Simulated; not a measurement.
**revPBE/6-31G(d) (spherical functions) run of CBr2Cl2 (dibromodichloromethane)**

What is the electronic atomisation energy of CBr2Cl2 (dibromodichloromethane) at revPBE/6-31G* (spherical functions)? 

The results are computed with an electronic-structure code.

63 further runs of the same task are left out: 4 that didn't finish, 59 set aside as unsound or not needed.

**1. The structure to begin with**

The species is CBr2Cl2 (5 atoms), meant as a singlet with charge 0. SMILES: `ClC(Cl)(Br)Br`. The coordinates come from a PBE0-D4/def2-TZVP relaxation.

Bond lengths: Cl1–C2 1.755 Å, C2–Cl3 1.755 Å, C2–Br4 1.940 Å, C2–Br5 1.940 Å. Angles: Cl1–C2–Cl3 109.9°, Cl1–C2–Br4 109.5°, Cl1–C2–Br5 109.5°, Cl3–C2–Br4 109.5°, Cl3–C2–Br5 109.5°, Br4–C2–Br5 109.1°.

**2. The energy at revPBE/6-31G(d) (spherical functions)**

The input, input.yaml:

```yaml
crystal:
  periodic: [false, false, false]
  atoms:
    - symbol: Cl
      position_ang: [0.575900, -0.931900, 1.411700]
    - symbol: C
      position_ang: [-0.009600, -0.014800, 0.034300]
    - symbol: Cl
      position_ang: [-1.436900, 0.900100, 0.488900]
    - symbol: Br
      position_ang: [-0.454900, -1.231600, -1.410000]
    - symbol: Br
      position_ang: [1.375400, 1.204500, -0.566200]
basis:
  gaussian:
    orbitals: 6-31G_st_-spherical.json
total_charge: 0
hamiltonian:
  xc: {name: revPBE}
accuracy: high
output:
  orbitals: {seedname: orbitals}
```

The basis set 6-31G* is read from a file made from the Basis Set Exchange's data (not shown).

Launch:

```console
dft run input.yaml --threads 1 --pin off --max-ram 3480MiB --events-out events.jsonl --progress --plain --runs-dir runs
```

What it wrote:

```text
Warning: RAYON_NUM_THREADS=1 ignored (pool sized by the plan → 1); use --threads N
Functional definition: revPBE
  name "revPBE"
  parameter kappa = 1.245
  parameter beta = 0.06672455060314922
  exchange = pbe_x(kappa = kappa, mu = beta*pi^2/3)
  correlation = pbe_c(beta = beta)
2282 factors; integrals over basis functions are off by at most 3.8e-9 eV
mean field evaluation 1: about -166139.1089 eV, gradient 9.9e0 eV
mean field evaluation 2: about -166139.1974 eV, gradient 7.7e0 eV
mean field evaluation 4: about -166139.3394 eV, gradient 1.2e0 eV
mean field evaluation 8: about -166139.3366 eV, gradient 1.7e-2 eV
mean field evaluation 16: about -166139.3366 eV, gradient 1.3e-6 eV
mean field -166139.33662252 eV, -6105.5080075905 hartree, gradient 9.6e-8 eV, S^2 0.000000; 0 other end points of the search recorded, 0 dependent functions left out
reference -166139.33662593 eV, -6105.5080077158 hartree; 55, 55 occupied and 59, 59 virtual orbitals, 2282 factors
Total energy: -166139.33662593 eV, -6105.5080077158 hartree
```

It took 12 s on 1 thread of Arm Neoverse V1, shared host; peak memory 0.31 GiB.

**3. The Br atom at the same level**

The input, molecule.yaml:

```yaml
crystal:
  periodic: [false, false, false]
  atoms:
    - {symbol: Br, position_ang: [0.000000, 0.000000, 0.000000]}
basis:
  gaussian:
    orbitals: 6-31G_st_-spherical.json
magnetization:
  spin_polarized: true
  initial_magnetization: 1
hamiltonian:
  xc: {name: revPBE}
accuracy: high
```

The basis set 6-31G* is read from a file made from the Basis Set Exchange's data (not shown).

Run the same way, it converges to -2573.58333 Eh (log not shown).

**4. The C atom**

The input, input.yaml:

```yaml
crystal:
  periodic: [false, false, false]
  atoms:
    - symbol: C
      position_ang: [0.000000, 0.000000, 0.000000]
basis:
  gaussian:
    orbitals: 6-31G_st_-spherical.json
magnetization:
  spin_polarized: true
  initial_magnetization: 2
hamiltonian:
  xc: {name: revPBE}
accuracy: high
```

The basis set 6-31G* is read from a file made from the Basis Set Exchange's data (not shown).

Launch:

```console
dft run input.yaml --threads 1 --pin off --max-ram 3480MiB --events-out events.jsonl --progress --plain --runs-dir runs
```

What it wrote:

```text
Warning: RAYON_NUM_THREADS=1 ignored (pool sized by the plan → 1); use --threads N
Functional definition: revPBE
  name "revPBE"
  parameter kappa = 1.245
  parameter beta = 0.06672455060314922
  exchange = pbe_x(kappa = kappa, mu = beta*pi^2/3)
  correlation = pbe_c(beta = beta)
96 factors; integrals over basis functions are off by at most 1.1e-9 eV
mean field evaluation 1: about -1029.3260 eV, gradient 4.4e0 eV
mean field evaluation 2: about -1029.4203 eV, gradient 1.9e0 eV
mean field evaluation 4: about -1029.4464 eV, gradient 2.6e-1 eV
mean field evaluation 8: about -1029.4466 eV, gradient 4.6e-5 eV
mean field evaluation 16: about -1029.4466 eV, gradient 5.6e-2 eV
mean field evaluation 32: about -1029.4466 eV, gradient 1.8e-8 eV
mean field -1029.44662886 eV, -37.8314658265 hartree, gradient 1.8e-8 eV, S^2 2.001583; 2 other end points of the search recorded, 0 dependent functions left out
reference -1029.44663049 eV, -37.8314658866 hartree; 4, 2 occupied and 10, 12 virtual orbitals, 96 factors
Total energy: -1029.44663049 eV, -37.8314658866 hartree
```

Wall time 0.48 s (1 thread of Arm Neoverse V1, shared host).

**5. The Cl atom at the same level**

The input, in.yaml:

```yaml
crystal:
  periodic: [false, false, false]
  atoms:
    - {symbol: Cl, position_ang: [0.000000, 0.000000, 0.000000]}
basis:
  gaussian:
    orbitals: 6-31G_st_-spherical.json
magnetization:
  spin_polarized: true
  initial_magnetization: 1
hamiltonian:
  xc: {name: revPBE}
accuracy: high
```

The basis set 6-31G* is read from a file made from the Basis Set Exchange's data (not shown).

Launch:

```console
dft run in.yaml --threads 1 --pin off --max-ram 3480MiB --events-out events.jsonl --progress --plain --runs-dir runs
```

What it wrote:

```text
Warning: RAYON_NUM_THREADS=1 ignored (pool sized by the plan → 1); use --threads N
Functional definition: revPBE
  name "revPBE"
  parameter kappa = 1.245
  parameter beta = 0.06672455060314922
  exchange = pbe_x(kappa = kappa, mu = beta*pi^2/3)
  correlation = pbe_c(beta = beta)
140 factors; integrals over basis functions are off by at most 3.1e-9 eV
mean field evaluation 1: about -12518.0251 eV, gradient 3.5e0 eV
mean field evaluation 2: about -12518.0847 eV, gradient 1.8e0 eV
mean field evaluation 4: about -12518.1053 eV, gradient 1.4e-2 eV
mean field evaluation 8: about -12518.1054 eV, gradient 1.5e-4 eV
mean field evaluation 16: about -12517.9583 eV, gradient 4.7e0 eV
mean field evaluation 32: about -12518.1053 eV, gradient 8.6e-2 eV
mean field -12518.10537685 eV, -460.0318875225 hartree, gradient 1.1e-8 eV, S^2 0.751655; 2 other end points of the search recorded, 0 dependent functions left out
reference -12518.10537890 eV, -460.0318875979 hartree; 9, 8 occupied and 9, 10 virtual orbitals, 140 factors
Total energy: -12518.10537890 eV, -460.0318875979 hartree
```

Run time: 1 s. Hardware: 1 thread of Arm Neoverse V1, shared host.

**6. Summary of results**

Level: revPBE/6-31G* (spherical functions).

| quantity | value |
| --- | --- |
| molecule: total energy | -6105.50801 Eh |
| molecule: HOMO energy | -6.98 eV |
| molecule: LUMO energy | -3.09 eV |
| molecule: HOMO–LUMO gap | 3.89 eV |
| Br atom: total energy | -2573.58333 Eh |
| Br atom: ⟨S²⟩ | 0.751 |
| C atom: total energy | -37.83147 Eh |
| C atom: ⟨S²⟩ | 2.002 |
| Cl atom: total energy | -460.03189 Eh |
| Cl atom: ⟨S²⟩ | 0.752 |
| electronic atomisation energy | 12.139 eV |

Taking the molecule apart into free atoms costs 12.14 eV (1171 kJ/mol), before zero-point energy and without spin-orbit coupling.
